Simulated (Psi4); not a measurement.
**PBE/aug-cc-pVDZ (density fitting, sweep point 8) run of BSiH4O2F (SMILES O[SiH2]B(O)F)**

Aim: energy and gradient of BSiH4O2F. 

The calculation is run with Psi4 1.11.

4 further runs of the same task are left out: 1 that didn't finish, 3 set aside as unsound or not needed.

**1. The structure to begin with**

BSiH4O2F has 9 atoms, charge 0, and is taken as a singlet. SMILES: `O[SiH2]B(O)F`. The coordinates come from a PBE0-D4/def2-TZVP relaxation. This is one conformer, not always the lowest.

Bond lengths: O1–Si2 1.653 Å, Si2–B3 2.035 Å, B3–O4 1.347 Å, B3–F5 1.342 Å, O1–H6 0.958 Å, Si2–H7 1.484 Å, Si2–H8 1.493 Å, O4–H9 0.965 Å. Some angles: O1–Si2–B3 110.9°, Si2–B3–O4 121.6°, Si2–B3–F5 119.7°, O4–B3–F5 118.7°, O1–Si2–H7 106.4°, O1–Si2–H8 111.4°, B3–Si2–H7 111.6°, B3–Si2–H8 108.7°, Si2–O1–H6 117.1°, B3–O4–H9 113.7°.

**2. Energy and forces at PBE/aug-cc-pVDZ (density fitting, sweep point 8)**

bfh4o2si.dat reads:

```
memory 1600 MB

molecule {
  0 1
  O      1.152500     0.650100     1.703000
  Si     0.837600    -0.439800     0.500200
  B     -0.701500     0.194000    -0.670900
  O     -0.968000    -0.381600    -1.859000
  F     -1.488500     1.196900    -0.250400
  H      0.401000     1.098100     2.092900
  H      2.093300    -0.579800    -0.278100
  H      0.493300    -1.781600     1.056300
  H     -1.731300    -0.002600    -2.311100
  symmetry c1
}

set {
  basis       aug-cc-pVDZ
  scf_type    df
  level_shift 0.5
}

energy_value = gradient('pbe')
print_variables()
```

On the command line:

```sh
$ psi4 -i bfh4o2si.dat -o bfh4o2si.out -n 1
```

bfh4o2si.out:

```text
Psi4 1.11 release

gradient() will perform analytic gradient computation.

   => Loading Basis Set <=

    Name: AUG-CC-PVDZ
    Role: ORBITAL
    Keyword: BASIS

         ---------------------------------------------------------
                                   SCF
                              RKS Reference
                        1 Threads,   1525 MiB Core
         ---------------------------------------------------------

  ==> Geometry <==

    Molecular point group: c1
    Full point group: C1

    Geometry (in Angstrom), charge = 0, multiplicity = 1:

       Center              X                  Y                   Z               Mass
    ------------   -----------------  -----------------  -----------------  -----------------
         O            1.241340135156     0.484263674348     1.703852172507    15.994914619570
         SI           0.926440135156    -0.605636325652     0.501052172507    27.976926534650
         B           -0.612659864844     0.028163674348    -0.670047827493    11.009305360000
         O           -0.879159864844    -0.547436325652    -1.858147827493    15.994914619570
         F           -1.399659864844     1.031063674348    -0.249547827493    18.998403162730
         H            0.489840135156     0.932263674348     2.093752172507     1.007825032230
         H            2.182140135156    -0.745636325652    -0.277247827493     1.007825032230
         H            0.582140135156    -1.947436325652     1.057152172507     1.007825032230
         H           -1.642459864844    -0.168436325652    -2.310247827493     1.007825032230

  Running in c1 symmetry.

  Rotational constants: A =      0.23143  B =      0.07968  C =      0.06091 [cm^-1]
  Rotational constants: A =   6938.05847  B =   2388.71020  C =   1826.06606 [MHz]
  Nuclear repulsion =  215.356529037151603

  Charge       = 0
  Multiplicity = 1
  Electrons    = 48
  Nalpha       = 24
  Nbeta        = 24

  ==> Algorithm <==

  SCF Algorithm Type is DF.
  DIIS enabled.
  MOM disabled.
  Fractional occupation disabled.
  Guess Type is SAD.
  Energy threshold   = 1.00e-08
  Density threshold  = 1.00e-08
  Integral threshold = 1.00e-12

  ==> Primary Basis <==

  Basis Set: AUG-CC-PVDZ
    Blend: AUG-CC-PVDZ
    Number of shells: 67
    Number of basis functions: 155
    Number of Cartesian functions: 165
    Spherical Harmonics?: true
    Max angular momentum: 2

  ==> DFT Potential <==

   => LibXC <=

    Version 7.1.2

   => Composite Functional: PBE <=

    PBE GGA Exchange-Correlation Functional

    Deriv               =              1
    GGA                 =           TRUE
    Meta                =          FALSE

    Exchange Hybrid     =          FALSE
    MP2 Hybrid          =          FALSE

   => Exchange Functionals <=

    1.0000     XC_GGA_X_PBE

   => Correlation Functionals <=

    1.0000     XC_GGA_C_PBE

   => LibXC Density Thresholds  <==

    XC_GGA_C_PBE:  1.00E-12
    XC_GGA_X_PBE:  1.00E-15

   => Molecular Quadrature <=

    Radial Scheme          =       TREUTLER
    Pruning Scheme         =           NONE
    Nuclear Scheme         =       TREUTLER

    Blocking Scheme        =         OCTREE
    BS radius alpha        =              1
    Pruning alpha          =              1
    Radial Points          =             75
    Spherical Points       =            302
    Total Points           =         196154
    Total Blocks           =           1506
    Max Points             =            256
    Max Functions          =            155
    Weights Tolerance      =       1.00E-15

   => Loading Basis Set <=

    Name: (AUG-CC-PVDZ AUX)
    Role: JKFIT
    Keyword: DF_BASIS_SCF

  ==> Integral Setup <==

  DFHelper Memory: AOs need 0.113 GiB; user supplied 0.364 GiB.
  SCF_SUBTYPE=INCORE selected. In-core MEM_DF algorithm will be used.
  Using in-core AOs.

  ==> MemDFJK: Density-Fitted J/K Matrices <==

    J tasked:                   Yes
    K tasked:                    No
    wK tasked:                   No
    Memory [MiB]:               373
    Algorithm:                 Core
    Schwarz Cutoff:           1E-12
    Mask sparsity (%):       1.2737
    Fitting Condition:        1E-10

   => Auxiliary Basis Set <=

  Basis Set: (AUG-CC-PVDZ AUX)
    Blend: AUG-CC-PVDZ-JKFIT
    Number of shells: 200
    Number of basis functions: 600
    Number of Cartesian functions: 694
    Spherical Harmonics?: true
    Max angular momentum: 3

  Cached 100.0% of DFT collocation blocks in 0.753 [GiB].

  Minimum eigenvalue in the overlap matrix is 1.9765475025E-04.
  Reciprocal condition number of the overlap matrix is 2.0448325150E-05.
    Using symmetric orthogonalization.

  ==> Pre-Iterations <==

  SCF Guess: Superposition of Atomic Densities via on-the-fly atomic UHF (no occupation information).

   -------------------------
    Irrep   Nso     Nmo
   -------------------------
     A        155     155
   -------------------------
    Total     155     155
   -------------------------

  ==> Iterations <==

                           Total Energy        Delta E     RMS |[F,P]|

   @DF-RKS iter SAD:  -566.08693268558102   -5.66087e+02   0.00000e+00
   @DF-RKS iter   1:  -566.30387228316613   -2.16940e-01   6.94415e-03 ADIIS/DIIS
   @DF-RKS iter   2:  -564.36763326639812    1.93624e+00   1.49109e-02 ADIIS/DIIS/SHIFT
   @DF-RKS iter   3:  -566.28446922859905   -1.91684e+00   6.49103e-03 ADIIS/DIIS
   @DF-RKS iter   4:  -566.76194791616649   -4.77479e-01   4.90877e-04 ADIIS/DIIS
   @DF-RKS iter   5:  -566.76317046522422   -1.22255e-03   4.52878e-04 ADIIS/DIIS
   @DF-RKS iter   6:  -566.76486855141650   -1.69809e-03   1.30170e-04 ADIIS/DIIS
   @DF-RKS iter   7:  -566.76506329923950   -1.94748e-04   3.71823e-05 DIIS
   @DF-RKS iter   8:  -566.76507462012432   -1.13209e-05   1.35775e-05 DIIS
   @DF-RKS iter   9:  -566.76507639617807   -1.77605e-06   2.41495e-06 DIIS
   @DF-RKS iter  10:  -566.76507647204880   -7.58707e-08   4.95528e-07 DIIS
   @DF-RKS iter  11:  -566.76507647521964   -3.17084e-09   9.78673e-08 DIIS
   @DF-RKS iter  12:  -566.76507647532662   -1.06979e-10   1.91203e-08 DIIS
   @DF-RKS iter  13:  -566.76507647533163   -5.00222e-12   3.30861e-09 DIIS
  Energy and wave function converged.

  ==> Post-Iterations <==

   Electrons on quadrature grid:
      Ntotal   =   48.0000166776 ; deviation = 1.668e-05

    Orbital Energies [Eh]
    ---------------------

    Doubly Occupied:

       1A    -65.445446     2A    -24.300257     3A    -18.813048
       4A    -18.775420     5A     -6.587521     6A     -5.074042
       7A     -3.487426     8A     -3.484454     9A     -3.484076
      10A     -1.126436    11A     -0.971427    12A     -0.924092
      13A     -0.546842    14A     -0.511615    15A     -0.493049
      16A     -0.438079    17A     -0.416615    18A     -0.398813
      19A     -0.343025    20A     -0.336315    21A     -0.330658
      22A     -0.323514    23A     -0.274143    24A     -0.250318

    Virtual:

      25A     -0.056150    26A     -0.040346    27A     -0.031219
      28A      0.004756    29A      0.016679    30A      0.019740
      31A      0.022066    32A      0.028432    33A      0.042415
      34A      0.052131    35A      0.057552    36A      0.065900
      37A      0.068975    38A      0.090993    39A      0.098062
      40A      0.105051    41A      0.108209    42A      0.117063
      43A      0.131067    44A      0.141417    45A      0.149901
      46A      0.152378    47A      0.159077    48A      0.172836
      49A      0.179307    50A      0.187698    51A      0.193764
      52A      0.201967    53A      0.216939    54A      0.220243
      55A      0.243625    56A      0.254082    57A      0.262848
      58A      0.265188    59A      0.268804    60A      0.286254
      61A      0.309402    62A      0.316829    63A      0.328188
      64A      0.341209    65A      0.359775    66A      0.365469
      67A      0.377564    68A      0.389193    69A      0.401963
      70A      0.413006    71A      0.431203    72A      0.437972
      73A      0.450192    74A      0.471267    75A      0.473348
      76A      0.480320    77A      0.500074    78A      0.520638
      79A      0.521813    80A      0.529836    81A      0.558269
      82A      0.571580    83A      0.579261    84A      0.600853
      85A      0.614666    86A      0.644354    87A      0.668410
      88A      0.711161    89A      0.737086    90A      0.759787
      91A      0.781779    92A      0.809417    93A      0.828996
      94A      0.834660    95A      0.850383    96A      0.886324
      97A      0.920897    98A      0.947254    99A      0.983773
     100A      1.004889   101A      1.016808   102A      1.063200
     103A      1.087402   104A      1.096545   105A      1.130845
     106A      1.148006   107A      1.185113   108A      1.191834
     109A      1.228957   110A      1.283725   111A      1.291322
     112A      1.304365   113A      1.321267   114A      1.363165
     115A      1.375133   116A      1.431735   117A      1.443871
     118A      1.513501   119A      1.558470   120A      1.590192
     121A      1.604484   122A      1.655647   123A      1.700569
     124A      1.762738   125A      1.773789   126A      1.842918
     127A      1.870862   128A      1.910399   129A      1.941809
     130A      2.008796   131A      2.023555   132A      2.039912
     133A      2.117044   134A      2.155594   135A      2.226872
     136A      2.362553   137A      2.536719   138A      2.592008
     139A      2.671365   140A      3.149831   141A      3.165998
     142A      3.190132   143A      3.210528   144A      3.235720
     145A      3.257200   146A      3.273402   147A      3.296708
     148A      3.371117   149A      3.713266   150A      3.753919
     151A      4.361998   152A      4.409034   153A      4.439722
     154A      4.510653   155A      4.536988

    Final Occupation by Irrep:
              A
    DOCC [    24 ]
    NA   [    24 ]
    NB   [    24 ]

  @DF-RKS Final Energy:  -566.76507647533163

   => Energetics <=

    Nuclear Repulsion Energy =            215.3565290371516028
    One-Electron Energy =               -1211.7290876275328628
    Two-Electron Energy =                 483.3318084741587199
    DFT Exchange-Correlation Energy =     -53.7243263591090638
    Empirical Dispersion Energy =           0.0000000000000000
    VV10 Nonlocal Energy =                  0.0000000000000000
    Total Energy =                       -566.7650764753316253

Computation Completed

Properties will be evaluated at   0.000000,   0.000000,   0.000000 [a0]

Properties computed using the SCF density matrix

 Multipole Moments:

 ------------------------------------------------------------------------------------
     Multipole            Electronic (a.u.)      Nuclear  (a.u.)        Total (a.u.)
 ------------------------------------------------------------------------------------

 L = 1.  Multiply by 2.5417464519 to convert [e a0] to [Debye]
 Dipole X            :         -4.2135244            3.4374619           -0.7760625
 Dipole Y            :          2.9639923           -2.8216325            0.1423598
 Dipole Z            :         -1.7442386            1.4127673           -0.3314713
 Magnitude           :                                                    0.8558111

 ------------------------------------------------------------------------------------

	total time  =         10 seconds =       0.17 minutes

         ------------------------------------------------------------
                                   SCF GRAD
         ------------------------------------------------------------

  ==> Geometry <==

    Molecular point group: c1
    Full point group: C1

    Geometry (in Angstrom), charge = 0, multiplicity = 1:

       Center              X                  Y                   Z               Mass
    ------------   -----------------  -----------------  -----------------  -----------------
         O            1.241340135156     0.484263674348     1.703852172507    15.994914619570
         SI           0.926440135156    -0.605636325652     0.501052172507    27.976926534650
         B           -0.612659864844     0.028163674348    -0.670047827493    11.009305360000
         O           -0.879159864844    -0.547436325652    -1.858147827493    15.994914619570
         F           -1.399659864844     1.031063674348    -0.249547827493    18.998403162730
         H            0.489840135156     0.932263674348     2.093752172507     1.007825032230
         H            2.182140135156    -0.745636325652    -0.277247827493     1.007825032230
         H            0.582140135156    -1.947436325652     1.057152172507     1.007825032230
         H           -1.642459864844    -0.168436325652    -2.310247827493     1.007825032230

  Nuclear repulsion =  215.356529037151603

  ==> Basis Set <==

  Basis Set: AUG-CC-PVDZ
    Blend: AUG-CC-PVDZ
    Number of shells: 67
    Number of basis functions: 155
    Number of Cartesian functions: 165
    Spherical Harmonics?: true
    Max angular momentum: 2

  ==> DFJKGrad: Density-Fitted SCF Gradients <==

    Gradient:                    1
    J tasked:                  Yes
    K tasked:                   No
    wK tasked:                  No
    Integrals threads:           1
    Memory [MiB]:             1144
    Schwarz Cutoff:          1E-12
    Fitting Condition:       1E-10

   => Auxiliary Basis Set <=

  Basis Set: (AUG-CC-PVDZ AUX)
    Blend: AUG-CC-PVDZ-JKFIT
    Number of shells: 200
    Number of basis functions: 600
    Number of Cartesian functions: 694
    Spherical Harmonics?: true
    Max angular momentum: 3

  ==> DFT Potential <==

   => LibXC <=

    Version 7.1.2

   => Composite Functional: PBE <=

    PBE GGA Exchange-Correlation Functional

    Deriv               =              1
    GGA                 =           TRUE
    Meta                =          FALSE

    Exchange Hybrid     =          FALSE
    MP2 Hybrid          =          FALSE

   => Exchange Functionals <=

    1.0000     XC_GGA_X_PBE

   => Correlation Functionals <=

    1.0000     XC_GGA_C_PBE

   => LibXC Density Thresholds  <==

    XC_GGA_C_PBE:  1.00E-12
    XC_GGA_X_PBE:  1.00E-15

   => Molecular Quadrature <=

    Radial Scheme          =       TREUTLER
    Pruning Scheme         =           NONE
    Nuclear Scheme         =       TREUTLER

    Blocking Scheme        =         OCTREE
    BS radius alpha        =              1
    Pruning alpha          =              1
    Radial Points          =             75
    Spherical Points       =            302
    Total Points           =         196154
    Total Blocks           =           1506
    Max Points             =            256
    Max Functions          =            155
    Weights Tolerance      =       1.00E-15

  -Total Gradient:
     Atom            X                  Y                   Z
    ------   -----------------  -----------------  -----------------
       1       -0.017555097546    -0.017251011503    -0.021053277563
       2        0.010952494254     0.016080303754     0.023645052614
       3       -0.014041713411     0.010272532953    -0.003466369654
       4       -0.008068932763     0.012867495710     0.008095746752
       5        0.013740683306    -0.018320674934    -0.008280127413
       6        0.009678824454    -0.005787706674    -0.005073127016
       7       -0.006514384556     0.000543552221     0.003371922158
       8        0.001388260467     0.007041059031    -0.002892780597
       9        0.010289378462    -0.005390001854     0.005656012046

	total time  =          2 seconds =       0.03 minutes

  Variable Map:
  ----------------------------------------------------------------------------
  "CURRENT ENERGY"              =>    -566.765076475332
  "CURRENT REFERENCE ENERGY"    =>    -566.765076475332
  "DD SOLVATION ENERGY"         =>       0.000000000000
  "DFT FUNCTIONAL TOTAL ENERGY" =>    -566.765076475332
  "DFT TOTAL ENERGY"            =>    -566.765076475332
  "DFT VV10 ENERGY"             =>       0.000000000000
  "DFT XC ENERGY"               =>     -53.724326359109
  "GRID ELECTRONS ALPHA"        =>      24.000008338778
  "GRID ELECTRONS BETA"         =>      24.000008338778
  "GRID ELECTRONS TOTAL"        =>      48.000016677557
  "NUCLEAR REPULSION ENERGY"    =>     215.356529037152
  "ONE-ELECTRON ENERGY"         =>   -1211.729087627533
  "PCM POLARIZATION ENERGY"     =>       0.000000000000
  "PE ENERGY"                   =>       0.000000000000
  "SCF ITERATION ENERGY"        =>    -566.765076475332
  "SCF ITERATIONS"              =>      13.000000000000
  "SCF TOTAL ENERGY"            =>    -566.765076475332
  "TWO-ELECTRON ENERGY"         =>     483.331808474159
  "XC GRID RADIAL POINTS"       =>      75.000000000000
  "XC GRID SPHERICAL POINTS"    =>     302.000000000000
  "XC GRID TOTAL POINTS"        =>  196154.000000000000

  Array Variable Map:
  ----------------------------------------------------------------------------
  "CURRENT DIPOLE"              =>      -0.776062527389 ... -0.331471298400 1 by 3
  "CURRENT GRADIENT"            =>      -0.017555097546 ... 0.005656012046 9 by 3
  "DFT TOTAL GRADIENT"          =>      -0.017555097546 ... 0.005656012046 9 by 3
  "SCF DIPOLE"                  =>      -0.776062527389 ... -0.331471298400 1 by 3
  "SCF TOTAL ENERGIES"          =>    -566.086932685581 ... -566.765076475332 1 by 14
  "SCF TOTAL GRADIENT"          =>      -0.017555097546 ... 0.005656012046 9 by 3

    Psi4 run time: 0:00:12.63
```

Run time: 14 s. Hardware: 1 thread of Intel Xeon 6975P-C (Granite Rapids), shared host; peak memory 1.1 GiB.

**3. Outcome**

At PBE/aug-cc-pVDZ (density fitting, sweep point 8):

| quantity | value |
| --- | --- |
| total energy | -566.76508 Eh |
| dipole moment | 2.18 D |
| HOMO energy | -6.81 eV |
| LUMO energy | -1.53 eV |
| HOMO–LUMO gap | 5.28 eV |
| largest force on an atom | 1.665 eV/Å |

**Reading.** The largest force is 1.67 eV/Å: the shape isn't a stationary point for this species at this level.
